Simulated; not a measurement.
**PtS2: how the settings move a single-point run**

Aim: see which settings change the result for PtS2, by how much, and at what cost. The cell is built on a prototype (fluorite) and needn't be the phase found in nature.

Method: reference: DFT, HSE06, plane waves, PAW.

1 further run of the same task is left out (for a known fault of the program).

## 1. Starting point

The structure is cubic, space group Fm-3m (No. 225). Conventional cell: a = 5.952 Å, b = 5.952 Å, c = 5.952 Å, α = 90.00°, β = 90.00°, γ = 90.00°. Around Pt (site symmetry m-3m) lie 8 S at 2.58 Å. Around S (site symmetry -43m) lie 4 Pt at 2.58 Å.

As a file:

```xyz
3
Lattice="0.0000 2.9758 2.9758 2.9758 0.0000 2.9758 2.9758 2.9758 0.0000" Properties=species:S:1:pos:R:3 pbc="T T T"
Pt    0.0000    0.0000    0.0000
S     1.4879    1.4879    1.4879
S     4.4637    4.4637    4.4637
```

## 2. Baseline

The input, input.yaml:

```yaml
crystal:
  lattice:
    - [0.0, 2.9757935506, 2.9757935506]
    - [2.9757935506, 0.0, 2.9757935506]
    - [2.9757935506, 2.9757935506, 0.0]
  atoms:
    - { symbol: Pt, position: [0.0, 0.0, 0.0] }
    - { symbol: S, position: [0.25, 0.25, 0.25] }
    - { symbol: S, position: [0.75, 0.75, 0.75] }
kpoints:
  mp_grid: { grid: [4, 4, 4] }
hamiltonian:
  xc: hse06
scf:
  occupations: { method: fermi_dirac, width: 0.02 }
  n_extra_bands: 4
output:
  forces: true
  stress: true
  eigenvalues: true
  write_density: true
  write_potential: true
  elf: true
  volumetric_format: npy
```

Run with:

```sh
> dft run input.yaml --threads 4 --pin off --max-ram 3686MiB --backend cpu --events-out ev --progress --plain --runs-dir out
```

What it wrote (excerpt; [...] marks lines left out):

```text
Warning: output.stress: scf.convergence.dr2_threshold = 1e-7 eV (the SCF's general default) is looser than the 3e-10 eV advised for a printed stress (1e-10 eV for each atom of the cell: 3). What an SCF threshold leaves in a stress goes as its square root, and in the free energy as the [...]
Warning: output.stress: scf.exx.energy_threshold = 1e-6 eV is looser than the 3e-8 eV advised for a stress under a hybrid functional (1e-8 eV for each atom of the cell: 3). Every SCF of the exchange loop can meet its threshold on dr2 while the loop round them stops early: no threshold on [...]
Warning: RAYON_NUM_THREADS=4 ignored (pool sized by the plan → 4); use --threads N
scf.n_extra_bands = 4 over 15 filled bands (N_el = 30.0): the run solves 19 bands
[...]
Pseudopotentials: kind: paw
Pseudopotential: Pt, paw, valence charge 18, recommended cutoff 420 eV (normal), Pt.paw
Pseudopotential: S, paw, valence charge 6, recommended cutoff 420 eV (normal), S.paw
Functional definition: HSE06
[...]
Crystal: 3 atoms, lattice volume = 52.703 Å³
Basis set: ecut = 420 eV, 965 PW (Γ), exchange–correlation on 60×60×60 points (8 copies of the dense FFT grid, shifted against one another)
Bands: 19, of which v1, the nominal top of the filled ones, is band 15 counted from 1 (14 counted from 0)
Symmetry: 48 space group operations
Space group: Fm-3m (ITA 225), of the structure as read, at distance tolerance 3.7e-5 Å
k-points: 8 of 64
[...]
SCF iter   1: F=—  HF=-14326.447052 eV  |F-HF|=—  |Δ(HF+E_count)|=         —  Δρ=1.15e-2  dr2=6.79e-2  ethr=1.77e-3  ⟨swp⟩=8.4  Hψ=648  notcnv=0
[...]
Frozen-core exchange: fock
[...]
SCF 2 stopped early in 7 iterations: F = -14329.035042 eV  dr2 = 6.44e-7
hybrid outer 1: dexx = +6.239e-3 eV, tail = 1.83e-5 eV
[...]
Frozen-core exchange: fock
[...]
SCF iter   3: F=-14329.035053 eV  HF=-14329.035053 eV  |F-HF|=4.64e-9  |Δ(HF+E_count)|=   9.51e-8  Δρ=3.89e-6  dr2=6.54e-9  ethr=1.91e-10  ⟨swp⟩=3.4  Hψ=403  notcnv=0  defer=1
[...]
hybrid outer 2: dexx = +2.930e-7 eV, tail = 2.84e-8 eV, Δε = 9.18e-4 eV (about 3.50e-5 eV left of the loop's levels)
hybrid SCF converged: 2 outer / 10 inner (+8 warm-up), last move |dexx| = 2.93e-7 eV, tail = 2.84e-8 eV
Stability not checked: this state was not tested for a lower state beside it, because the functional holds exact exchange (a hybrid, or Hartree-Fock), whose exchange loop this test does not read (fock_operator; see scf.lower_state_search)
Free energy (F): -14329.035054 eV
Frozen-core exchange: fock
[...]
E sigma→0 (E₀):  -14329.033839 eV
Entropy (-TS):   -0.002430 eV (-0.810 meV/atom)
Fermi energy:    12.700937 eV
[...]
--- Forces (eV/Å), atoms counted from 1 ---
  atom   1  Pt    -0.00000000     0.00000000     0.00000000
  atom   2  S      0.00000000    -0.00000000     0.00000000
  atom   3  S      0.00000000    -0.00000000     0.00000000
[...]
--- Stress (GPa, compression-positive) ---
       -2.885077      -0.000000       0.000000
       -0.000000      -2.885077      -0.000000
        0.000000      -0.000000      -2.885077
  P = ⅓ Tr σ = -2.8851 GPa (-28.851 kbar)
--- Band table (eV; the first three rows and the last of 8) ---
  k-point 0: bands = ["-91.8671", "-44.7683", "-44.7683", "-44.7683", "-5.7644", "-0.8454", "3.9675", "3.9675", "3.9675", "7.1665", "7.1665", "10.5425", "10.5425", "10.5425", "12.9185", "12.9185", "12.9185", "15.9721", "16.3969"]
[...]
```

Wall time 11 s (4 threads of Arm Neoverse N1, shared host); peak memory 0.73 GiB.

## 3. Variant: xc lc_wpbe

Changes to input.yaml since step 2:

```diff
@@ -12,3 +12,3 @@
 hamiltonian:
-  xc: hse06
+  xc: lc_wpbe
 scf:
@@ -20,5 +20 @@
   eigenvalues: true
-  write_density: true
-  write_potential: true
-  elf: true
-  volumetric_format: npy
```

Run with:

```sh
> dft run input.yaml --threads 4 --pin off --max-ram 3686MiB --backend cpu --events-out ev --progress --plain --runs-dir out
```

What it wrote (excerpt; [...] marks lines left out):

```text
Warning: output.stress: scf.convergence.dr2_threshold = 1e-7 eV (the SCF's general default) is looser than the 3e-10 eV advised for a printed stress (1e-10 eV for each atom of the cell: 3). What an SCF threshold leaves in a stress goes as its square root, and in the free energy as the [...]
Warning: output.stress: scf.exx.energy_threshold = 1e-6 eV is looser than the 3e-8 eV advised for a stress under a hybrid functional (1e-8 eV for each atom of the cell: 3). Every SCF of the exchange loop can meet its threshold on dr2 while the loop round them stops early: no threshold on [...]
Warning: RAYON_NUM_THREADS=4 ignored (pool sized by the plan → 4); use --threads N
scf.n_extra_bands = 4 over 15 filled bands (N_el = 30.0): the run solves 19 bands
[...]
Pseudopotentials: kind: paw
Pseudopotential: Pt, paw, valence charge 18, recommended cutoff 420 eV (normal), Pt.paw
Pseudopotential: S, paw, valence charge 6, recommended cutoff 420 eV (normal), S.paw
Functional definition: LC-wPBE
[...]
Crystal: 3 atoms, lattice volume = 52.703 Å³
Basis set: ecut = 420 eV, 965 PW (Γ), exchange–correlation on 60×60×60 points (8 copies of the dense FFT grid, shifted against one another)
[...]
hybrid outer 5: dexx = +8.216e-9 eV, tail = 1.96e-9 eV, Δε = 1.28e-4 eV (about 3.37e-5 eV left of the loop's levels), ΔF = 8.79e-17 eV/Å (tail 3.25e-17)
hybrid SCF converged: 5 outer / 27 inner (+9 warm-up), last move |dexx| = 8.22e-9 eV, tail = 1.96e-9 eV
Stability not checked: this state was not tested for a lower state beside it, because the functional holds exact exchange (a hybrid, or Hartree-Fock), whose exchange loop this test does not read (fock_operator; see scf.lower_state_search)
Free energy (F): -14315.887431 eV
Frozen-core exchange: fock
[...]
E sigma→0 (E₀):  -14315.886355 eV
Entropy (-TS):   -0.002152 eV (-0.717 meV/atom)
Fermi energy:    13.883838 eV
[...]
--- Forces (eV/Å), atoms counted from 1 ---
  atom   1  Pt    -0.00000000     0.00000000     0.00000000
  atom   2  S     -0.00000000     0.00000000     0.00000000
  atom   3  S      0.00000000    -0.00000000     0.00000000
[...]
--- Stress (GPa, compression-positive) ---
       -8.710443      -0.000000       0.000000
        0.000000      -8.710443       0.000000
       -0.000000       0.000000      -8.710443
  P = ⅓ Tr σ = -8.7104 GPa (-87.104 kbar)
--- Band table (eV; the first three rows and the last of 8) ---
  k-point 0: bands = ["-93.4628", "-47.4197", "-47.4197", "-47.4197", "-10.1486", "-4.5862", "0.3085", "0.3085", "0.3085", "3.8648", "3.8648", "8.2975", "8.2975", "8.2975", "14.5657", "14.5657", "14.5657", "18.2285", "18.4327"]
[...]
```

Wall time 20 s (4 threads of Arm Neoverse N1, shared host); peak memory 0.82 GiB.

A change of functional puts the total energy on another scale; the pressure goes from -2.9 to -8.7 GPa. At this fixed cell a lower pressure means that this functional prefers a smaller volume than the reference.

## 4. Variant: exchange pbe, correlation pbe, coeff 0.15

Changes to input.yaml since step 2:

```diff
@@ -12,3 +12,3 @@
 hamiltonian:
-  xc: hse06
+  xc: { exchange: pbe, correlation: pbe, exx: { coeff: 0.15 } }
 scf:
@@ -20,5 +20 @@
   eigenvalues: true
-  write_density: true
-  write_potential: true
-  elf: true
-  volumetric_format: npy
```

Run with:

```sh
> dft run input.yaml --threads 4 --pin off --max-ram 3686MiB --backend cpu --events-out ev --progress --plain --runs-dir out
```

What it wrote (excerpt; [...] marks lines left out):

```text
Warning: output.stress: scf.convergence.dr2_threshold = 1e-7 eV (the SCF's general default) is looser than the 3e-10 eV advised for a printed stress (1e-10 eV for each atom of the cell: 3). What an SCF threshold leaves in a stress goes as its square root, and in the free energy as the [...]
Warning: output.stress: scf.exx.energy_threshold = 1e-6 eV is looser than the 3e-8 eV advised for a stress under a hybrid functional (1e-8 eV for each atom of the cell: 3). Every SCF of the exchange loop can meet its threshold on dr2 while the loop round them stops early: no threshold on [...]
Warning: RAYON_NUM_THREADS=4 ignored (pool sized by the plan → 4); use --threads N
scf.n_extra_bands = 4 over 15 filled bands (N_el = 30.0): the run solves 19 bands
[...]
Pseudopotentials: kind: paw
Pseudopotential: Pt, paw, valence charge 18, recommended cutoff 420 eV (normal), Pt.paw
Pseudopotential: S, paw, valence charge 6, recommended cutoff 420 eV (normal), S.paw
Functional definition: unnamed
[...]
Crystal: 3 atoms, lattice volume = 52.703 Å³
Basis set: ecut = 420 eV, 965 PW (Γ), exchange–correlation on 60×60×60 points (8 copies of the dense FFT grid, shifted against one another)
[...]
hybrid outer 2: dexx = +3.506e-8 eV, tail = 1.08e-8 eV, Δε = 1.15e-3 eV (about 6.41e-5 eV left of the loop's levels)
hybrid SCF converged: 2 outer / 10 inner (+8 warm-up), last move |dexx| = 3.51e-8 eV, tail = 1.08e-8 eV
Stability not checked: this state was not tested for a lower state beside it, because the functional holds exact exchange (a hybrid, or Hartree-Fock), whose exchange loop this test does not read (fock_operator; see scf.lower_state_search)
Free energy (F): -14326.463433 eV
Frozen-core exchange: fock
[...]
E sigma→0 (E₀):  -14326.462217 eV
Entropy (-TS):   -0.002431 eV (-0.810 meV/atom)
Fermi energy:    12.882933 eV
[...]
--- Forces (eV/Å), atoms counted from 1 ---
  atom   1  Pt    -0.00000000    -0.00000000     0.00000000
  atom   2  S     -0.00000000    -0.00000000    -0.00000000
  atom   3  S     -0.00000000    -0.00000000     0.00000000
[...]
--- Stress (GPa, compression-positive) ---
       -1.216996       0.000000      -0.000000
        0.000000      -1.216996      -0.000000
       -0.000000      -0.000000      -1.216996
  P = ⅓ Tr σ = -1.2170 GPa (-12.170 kbar)
--- Band table (eV; the first three rows and the last of 8) ---
  k-point 0: bands = ["-90.2335", "-43.6580", "-43.6580", "-43.6580", "-5.1885", "-0.4292", "4.2122", "4.2122", "4.2122", "7.4104", "7.4104", "10.5341", "10.5341", "10.5341", "13.0948", "13.0948", "13.0948", "15.9562", "16.4763"]
[...]
```

Wall time 13 s (4 threads of Arm Neoverse N1, shared host); peak memory 0.72 GiB.

A change of functional puts the total energy on another scale; the pressure goes from -2.9 to -1.2 GPa. At this fixed cell a higher pressure means that this functional prefers a larger volume than the reference.

(Continued in part 2 of 2.)
